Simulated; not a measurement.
# Te2Mo (bilayer, stacking AB' type, one sheet): Wannier inputs, tried as typed, part 2 of 2

Which of these Wannier inputs for Te2Mo (bilayer, stacking AB' type, one sheet) end well? Each is run as it stands.

Plane waves, PAW; the settings change from run to run, as each input shows; one sheet in a cell with vacuum, so ε is a mean over the cell's height; no spin polarisation; no spin-orbit coupling unless a run is so named. The steps go on from the part before.

### 3 Input 2

input.yaml

```yaml
crystal:
  lattice:
    - [3.538197206, 0.0, 0.0]
    - [-1.769098603, 3.064168664, 0.0]
    - [0.0, 0.0, 45.5343651168]
  atoms:
    - { symbol: Mo, position: [0.3333333333, 0.6666666667, 0.2216932716] }
    - { symbol: Te, position: [0.6666666667, 0.3333333333, 0.2611385503] }
    - { symbol: Te, position: [0.6666666667, 0.3333333333, 0.1822904957] }
    - { symbol: Mo, position: [0.0, 0.0, 0.3932269085] }
    - { symbol: Te, position: [0.6666666667, 0.3333333333, 0.4326296844] }
    - { symbol: Te, position: [0.6666666667, 0.3333333333, 0.3537816298] }
  periodic: [true, true, false]
kpoints:
  mp_grid: { grid: [6, 6, 1] }
  band_path:
    path:
      - [0, 0, 0]
      - [0.5, 0, 0]
      - [0.3333333333333, 0.3333333333333, 0]
      - [0, 0, 0]
    npoints: 10
hamiltonian:
  xc: r2scan
scf:
  occupations: { method: fixed }
  n_extra_bands: 24
output:
  forces: false
  stress: false
  eigenvalues: true
  wannier:
    kmesh: [6, 6, 1]
    projections:
      - { species: Mo, l: s, shell: 5 }
      - { species: Mo, l: p, shell: 5 }
      - { species: Te, l: s, shell: 5 }
      - { species: Te, l: p, shell: 5 }
    minimise: true
    write_hr: true
    conv_tol: 1.0e-08
    max_iter: 3000
    disentanglement: { window: [-31.03, 12.14], frozen_window: [-13.03, -2.36] }
```

Run with:

```
dft run input.yaml --threads 4 --pin off --max-ram 5529MiB --backend cpu --events-out ev --progress --plain --runs-dir out
```

Standard output:

```text
Warning: crystal.periodic: the lattice vector that does not repeat stood 0.000° off the slab's normal, 45.534 Å along it as the deck builds it. The run solves the slab on a vector along the normal, 46.598 Å long, with every atom where it was (on the deck's vector they left 34.14 Å outside them, and the widest stretch free of ions among them is 4.22 Å). A fractional position that the run reports is one of the run's cell, which starts as this one, and not of the deck's: it goes into a deck with that cell's vectors. The slab on that cell runs as it stands in a deck that lists each atom with its symbol and moment, types crystal.periodic and leaves out crystal.checkpoint, crystal.saddle_side, crystal.structure_sha256, crystal.space_group, crystal.setting, crystal.reduce_to_primitive, crystal.supercell, crystal.defects and each atom's wyckoff. Where those keys changed the vectors of the plane, lay the indices of each lattice_plane and lattice_line anew on these rows. Along the normal they count this vector already. An outside_sphere can name other atoms there (type this run's as sites). In the order of the run's atom list the slab is: crystal.lattice: [[3.538197206, 0.0, 0.0], [-1.769098603, 3.064168664, 0.0], [0.0, -0.0, 46.59807204261858]]; position: [0.33333333330000003, 0.6666666667000001, 0.21663261870018424]; position: [0.6666666666999999, 0.3333333333, 0.2551774692428635]; position: [0.6666666666999999, 0.3333333333, 0.17812930073447333]; position: [0.0, 0.0, 0.38425061039034597]; position: [0.6666666666999999, 0.3333333333, 0.42275392835605685]; position: [0.6666666666999999, 0.3333333333, 0.3457057598476667];
Warning: RAYON_NUM_THREADS=4 ignored (pool sized by the plan → 4); use --threads N
crystal.periodic: the lattice vector that does not repeat stood 0.000° off the slab's normal, 45.534 Å along it as the deck builds it. The run solves the slab on a vector along the normal, 46.598 Å long, with every atom where it was (on the deck's vector they left 34.14 Å outside them, and the widest stretch free of ions among them is 4.22 Å). A fractional position that the run reports is one of the run's cell, which starts as this one, and not of the deck's: it goes into a deck with that cell's vectors. The slab on that cell runs as it stands in a deck that lists each atom with its symbol and moment, types crystal.periodic and leaves out crystal.checkpoint, crystal.saddle_side, crystal.structure_sha256, crystal.space_group, crystal.setting, crystal.reduce_to_primitive, crystal.supercell, crystal.defects and each atom's wyckoff. Where those keys changed the vectors of the plane, lay the indices of each lattice_plane and lattice_line anew on these rows. Along the normal they count this vector already. An outside_sphere can name other atoms there (type this run's as sites). In the order of the run's atom list the slab is: crystal.lattice: [[3.538197206, 0.0, 0.0], [-1.769098603, 3.064168664, 0.0], [0.0, -0.0, 46.59807204261858]]; position: [0.33333333330000003, 0.6666666667000001, 0.21663261870018424]; position: [0.6666666666999999, 0.3333333333, 0.2551774692428635]; position: [0.6666666666999999, 0.3333333333, 0.17812930073447333]; position: [0.0, 0.0, 0.38425061039034597]; position: [0.6666666666999999, 0.3333333333, 0.42275392835605685]; position: [0.6666666666999999, 0.3333333333, 0.3457057598476667];
Mo: the file doesn't list 5p, so it is added from the neutral free atom; the dataset's partial waves leave at most 1.8e-3 of an orbital's norm unspanned inside its sphere
scf.n_extra_bands = 24 over 46 filled bands (N_el = 92.0): the run solves 70 bands
Engine: dft, aarch64-unknown-linux-gnu
Pseudopotentials: kind: paw
Pseudopotential: Mo, paw, valence charge 14, recommended cutoff 500 eV (meta_gga), Mo.paw
Pseudopotential: Te, paw, valence charge 16, recommended cutoff 500 eV (meta_gga), Te.paw
Functional definition: r2SCAN
  parameter k0 = 0.174
  parameter k1 = 0.065
  parameter a1 = 4.9479
  exchange = r2scan_x(k0 = k0, k1 = k1, a1 = a1)
  correlation = r2scan_c
Crystal: 6 atoms, lattice volume = 505.199 Å³
Basis set: ecut = 500 eV, 12889 PW (Γ), exchange–correlation on 108×108×1440 points (64 copies of the dense FFT grid, shifted against one another)
Bands: 70, of which v1, the nominal top of the filled ones, is band 46 counted from 1 (45 counted from 0)
Symmetry: 12 space group operations
Space group: P-3m1 (ITA 164), of the structure as read, at distance tolerance 8.0e-5 Å
k-points: 7 of 36
Non-local potential: Mo, projectors of the file, l = 0: 3, l = 1: 2, l = 2: 2, l = 3: 1
Non-local potential: Te, projectors of the file, l = 0: 2, l = 1: 2, l = 2: 2, l = 3: 2
PAW form: soft (Blöchl's): semilocal exchange-correlation on the pseudo side does not see the compensation charge
PAW frozen core: Mo, regenerated for the run's functional (the file was generated under x = pbe(κ = 0.804, μ = 0.2195149727645171), c = pbe(β = 0.06672455060314922))
PAW frozen core: Te, regenerated for the run's functional (the file was generated under x = pbe(κ = 0.804, μ = 0.2195149727645171), c = pbe(β = 0.06672455060314922))
PAW one-centre angular grid: Mo, 590 points (default); XC on 160 Gauss nodes
PAW one-centre angular grid: Te, 590 points (default); XC on 160 Gauss nodes
Initial density: superposition of atomic densities (neutral atoms: chi_scale 0, normalization atom), corrected by the library's trained network
Initial wavefunctions: pseudopotential atomic-orbital guess
Functional: x = r2scan, c = r2scan; τ floored in thin density (d = 2e-4 eV/Å³)
SCF iter   1: F=—  HF=-37916.118946 eV  |F-HF|=—  |Δ(HF+E_count)|=         —  Δρ=4.44e-3  dr2=2.13e-1  dr2_τ=3.82e-2  ethr=1.77e-3  ⟨swp⟩=7.4  Hψ=2067  notcnv=0  defer=152
preconditioner: auto → Resta (q_TF=auto, 2.054 Å⁻¹)  ε∞=1.8  [insulator: Δε(μ)=1.167 eV  Ē_g=11.030 eV  n_scr=36 (ndim 8)  ℏωp=9.9 eV  f_vac=0.675  ε∞_Penn≈1.8  vacuum switching on, ρ_ref=8.8e-3 e/Å³]
SCF iter   2: F=—  HF=-37916.247326 eV  |F-HF|=—  |Δ(HF+E_count)|=   1.28e-1  Δρ=5.61e-3  dr2=7.22e-1  dr2_τ=3.21e-2  ethr=2.31e-4  ⟨swp⟩=4.7  Hψ=1121  notcnv=0  defer=154  recentre
SCF iter   3: F=—  HF=-37916.172681 eV  |F-HF|=—  |Δ(HF+E_count)|=   7.46e-2  Δρ=2.36e-3  dr2=2.70e-2  dr2_τ=4.77e-4  ethr=2.31e-4  ⟨swp⟩=3.9  Hψ=610  notcnv=0  defer=153
SCF iter   4: F=—  HF=-37916.186911 eV  |F-HF|=—  |Δ(HF+E_count)|=   1.42e-2  Δρ=1.13e-3  dr2=5.80e-2  dr2_τ=6.34e-4  ethr=2.94e-5  ⟨swp⟩=4.6  Hψ=769  notcnv=0  defer=154
SCF iter   5: F=—  HF=-37916.183445 eV  |F-HF|=—  |Δ(HF+E_count)|=   3.47e-3  Δρ=4.05e-4  dr2=9.08e-4  dr2_τ=8.64e-5  ethr=2.94e-5  ⟨swp⟩=3.7  Hψ=561  notcnv=0  defer=154
SCF iter   6: F=—  HF=-37916.183241 eV  |F-HF|=—  |Δ(HF+E_count)|=   2.04e-4  Δρ=1.64e-4  dr2=5.76e-5  dr2_τ=1.15e-5  ethr=9.87e-7  ⟨swp⟩=4.7  Hψ=1020  notcnv=0  defer=154
SCF iter   7: F=—  HF=-37916.183428 eV  |F-HF|=—  |Δ(HF+E_count)|=   1.87e-4  Δρ=4.77e-5  dr2=5.96e-6  dr2_τ=2.63e-7  ethr=6.26e-8  ⟨swp⟩=3.0  Hψ=790  notcnv=0  defer=149
SCF iter   8: F=—  HF=-37916.183442 eV  |F-HF|=—  |Δ(HF+E_count)|=   1.34e-5  Δρ=1.24e-5  dr2=4.83e-7  dr2_τ=2.84e-8  ethr=6.48e-9  ⟨swp⟩=3.0  Hψ=806  notcnv=0  defer=147
SCF iter   9: F=-37916.183443 eV  HF=-37916.183443 eV  |F-HF|=1.09e-8  |Δ(HF+E_count)|=   1.17e-6  Δρ=2.46e-6  dr2=3.17e-8  dr2_τ=2.39e-9  ethr=1.09e-10  ⟨swp⟩=30.1  Hψ=4914  notcnv=0
SCF 1 converged in 9 iterations: F = -37916.183443 eV  dr2 = 3.17e-8
NSCF: frozen V_eff on 31 k-points
NSCF: frozen V_eff on 10 k-points
the Wannier pass solved 10 of the 36 points of its mesh, and has the states at the others by symmetry: states obtained by the crystal's operations at points that were solved too leave a residual of 1.29e-12 eV (read by the count's bands and the next), within 6.67e-6 eV
NSCF: frozen V_eff on 10 k-points
the Wannier pass solved 10 of the 36 points of its mesh, and has the states at the others by symmetry: states obtained by the crystal's operations at points that were solved too leave a residual of 1.06e-12 eV (read by the count's bands and the next), within 6.67e-6 eV
NSCF: frozen V_eff on 10 k-points
the Wannier pass solved 10 of the 36 points of its mesh, and has the states at the others by symmetry: states obtained by the crystal's operations at points that were solved too leave a residual of 1.05e-12 eV (read by the count's bands and the next), within 6.67e-6 eV
SCF converged after 9 iterations
Free energy (F): -37916.183443 eV
Harris-Foulkes:  -37916.183443 eV  (|F-HF|=1.09e-8)
Internal energy: -37916.183443 eV  (E = F + TS)
E sigma→0 (E₀):  -37916.183443 eV
Fermi energy:    -5.030865 eV
--- Per-component energies (eV) ---
  E_band       = -2803.976710
  E_kinetic    = 1605.043851
  E_local      = -489179.291649  (includes V_loc(G=0)·N_el)
  E_nonlocal   = -953.584405
  E_hartree    = 244240.063918
  E_xc         = -818.182556
  E_vxc        = -959.773473  (∫ρ·V_xc dr)
  E_paw        = -25182.407419  (= ΣΔE_a)
  E_vpaw       = -1857.866794  (= ΣTr[D̂ρ^β])
  E_aug_tail   = -0.000150  (compensation charges beyond the density's cutoff)
  E_vtau       = 61.368066  (kinetic-family band-sum trace: ∫τ·v_τ [+ j·A + Jᵃ·Aᵃ] dr)
  E_ewald      = 232371.477953
  E_core_change = 0.697015  (= ΣΔE_core)
  E_smearing   = -0.000000  (= −TS)
  E_closure    = -0.000000  (closes the sum)
  Σ components = -37916.183443   (vs F -37916.183443, Δ=0.00e0)
--- Band table (eV; the first three rows and the last of 7) ---
  k-point 0: bands = ["-67.6784", "-67.6784", "-42.4674", "-42.4674", "-42.4674", "-42.4674", "-42.4487", "-42.4487", "-42.4487", "-42.4487", "-42.3898", "-42.3898", "-42.3897", "-42.3897", "-42.3756", "-42.3756", "-42.3755", "-42.3755", "-42.3603", "-42.3598", "-42.3497", "-42.3492", "-41.0982", "-41.0981", "-40.9537", "-40.9537", "-40.9537", "-40.9537", "-18.2307", "-18.1926", "-17.2020", "-17.1375", "-10.4171", "-10.1536", "-7.2198", "-6.8298", "-6.8298", "-6.8265", "-6.8265", "-6.5531", "-6.0172", "-6.0172", "-6.0127", "-6.0127", "-5.6175", "-5.2868", "-1.8297 (-1.8297°)", "-1.8297 (-1.8297°)", "-1.7866 (-1.7866°)", "-1.7866 (-1.7866°)", "-1.5172 (-1.5172°)", "-1.5172 (-1.5172°)", "-1.4707 (-1.4707°)", "-1.4707 (-1.4707°)", "-0.1927 (-0.2070°)", "-0.1447 (-0.1648°)", "0.6857", "0.8048", "1.2681", "1.7516", "2.0977", "2.3772", "2.4656", "3.7747", "3.8716", "3.9358", "4.2637", "4.4547", "4.6563", "4.6563"]
  k-point 1: bands = ["-67.6760", "-67.6760", "-42.4637", "-42.4637", "-42.4612", "-42.4612", "-42.4552", "-42.4552", "-42.4431", "-42.4431", "-42.3925", "-42.3924", "-42.3912", "-42.3912", "-42.3844", "-42.3843", "-42.3761", "-42.3760", "-42.3580", "-42.3576", "-42.3466", "-42.3461", "-41.0758", "-41.0758", "-40.9910", "-40.9910", "-40.9599", "-40.9599", "-17.8365", "-17.7980", "-16.9296", "-16.8683", "-10.0115", "-9.7507", "-7.6945", "-7.6263", "-7.6214", "-7.3936", "-6.5192", "-6.5141", "-6.4838", "-6.4767", "-6.1256", "-5.8156", "-5.6629", "-5.4305", "-2.9893", "-2.8050", "-2.6813", "-2.5507", "-2.2397", "-2.1933", "-1.5475 (-1.5475°)", "-1.4946 (-1.4946°)", "0.2712 (0.2552°)", "0.3155 (0.2937°)", "1.1451", "1.2553", "1.7462", "2.5561", "2.8482", "2.9797", "3.0140", "3.5382", "3.6118", "3.7592", "3.8149", "4.3166", "4.7748", "4.8721"]
  k-point 2: bands = ["-67.6712", "-67.6712", "-42.4734", "-42.4733", "-42.4539", "-42.4539", "-42.4490", "-42.4490", "-42.4322", "-42.4322", "-42.3974", "-42.3974", "-42.3973", "-42.3972", "-42.3934", "-42.3933", "-42.3771", "-42.3770", "-42.3545", "-42.3541", "-42.3402", "-42.3397", "-41.0653", "-41.0653", "-41.0323", "-41.0323", "-40.9723", "-40.9723", "-16.8387", "-16.8001", "-16.2524", "-16.1998", "-9.7370", "-9.6855", "-8.9577", "-8.8900", "-8.8326", "-8.6396", "-7.2133", "-7.2039", "-6.7741", "-6.4293", "-6.0600", "-5.9790", "-5.8325", "-5.8161", "-3.5265", "-3.3200", "-3.2039", "-3.1752", "-2.2673", "-1.9753", "-1.2651", "-1.1864", "0.7678 (0.7678°)", "1.1642 (1.1639°)", "1.2929 (1.2910°)", "1.5065 (1.5007°)", "1.6327 (1.6321°)", "2.0821", "2.1215", "2.4032", "2.6817", "2.9895", "3.4136", "3.7965", "3.9693", "4.5652", "4.8685", "5.3967"]
  k-point 6: bands = ["-67.6676", "-67.6676", "-42.4793", "-42.4793", "-42.4485", "-42.4485", "-42.4363", "-42.4363", "-42.4354", "-42.4354", "-42.4142", "-42.4142", "-42.3971", "-42.3971", "-42.3817", "-42.3817", "-42.3816", "-42.3816", "-42.3548", "-42.3543", "-42.3362", "-42.3358", "-41.0796", "-41.0796", "-41.0228", "-41.0228", "-41.0004", "-41.0004", "-15.8085", "-15.7719", "-15.5581", "-15.5148", "-9.7839", "-9.7839", "-9.6540", "-9.6540", "-9.0209", "-9.0209", "-8.3069", "-8.1610", "-8.1610", "-8.0690", "-7.0553", "-6.7571", "-5.0309", "-5.0309", "-3.8567", "-3.8567", "-3.0067", "-3.0067", "-2.4349", "-2.2428", "-0.8350", "-0.5084", "0.1075", "0.1075", "0.7177", "0.7177", "2.7044", "2.7044", "3.8517 (3.8517°)", "4.2350 (4.2349°)", "4.2350 (4.2349°)", "4.5625 (4.5620°)", "5.1973 (5.1830°)", "5.1973 (5.1830°)", "5.4288 (5.3372°)", "5.6413", "5.6413", "5.7505"]
  ° read free of the cell's end (the report's vacuum.weakly_bound_levels)
```

It took 3.3 min on 4 threads of Arm Neoverse V1, shared host.

The run hit its time limit.

### 4 Input 3

Changes to input.yaml since step 3:

```diff
@@ -23,6 +23,6 @@
 hamiltonian:
-  xc: r2scan
+  xc: pbe
 scf:
   occupations: { method: fixed }
-  n_extra_bands: 24
+  n_extra_bands: 6
 output:
@@ -33,7 +33,3 @@
     kmesh: [6, 6, 1]
-    projections:
-      - { species: Mo, l: s, shell: 5 }
-      - { species: Mo, l: p, shell: 5 }
-      - { species: Te, l: s, shell: 5 }
-      - { species: Te, l: p, shell: 5 }
+    projections: [{ species: Si, l: p }]
     minimise: true
@@ -41,3 +37,2 @@
     conv_tol: 1.0e-08
-    max_iter: 3000
-    disentanglement: { window: [-31.03, 12.14], frozen_window: [-13.03, -2.36] }
+    max_iter: 1000
```

Run with:

```
dft run input.yaml --threads 4 --pin off --max-ram 5529MiB --backend cpu --events-out ev --progress --plain --runs-dir out
```

Standard output:

```text
Error: inconsistent input (output.wannier.projections[].species, crystal.atoms): output.wannier: Si is not a species of this cell
crystal.periodic: the vector that does not repeat, 0.000° off the slab's normal and 45.534 Å along it as the deck builds it, stands along the normal, 46.598 Å long
```

Wall time 0.06 s (4 threads of Arm Neoverse V1, shared host); peak memory 0.08 GiB.

**Diagnosis.** Refused before any calculation. The projections name an element that isn't in the cell. Cure: name an element of the cell.

### 5 Summary

This closing draws on all 2 parts.

```tsv
input	settings	ended	fault	time
1	PBE, 24 functions, 6×6×1, window -30.89 to 12.21 eV, frozen -12.89 to -2.29 eV	not converged	see the message	2.9 min
2	r2SCAN, 24 functions, 6×6×1, window -31.03 to 12.14 eV, frozen -13.03 to -2.36 eV	out of time		3.3 min
3	PBE, 0 functions, 6×6×1	refused	the projections name an element that isn't in the cell	0.06 s
```

1 not converged, 1 out of time, 1 refused. No run passed without a fault or warning, so no result is quoted.
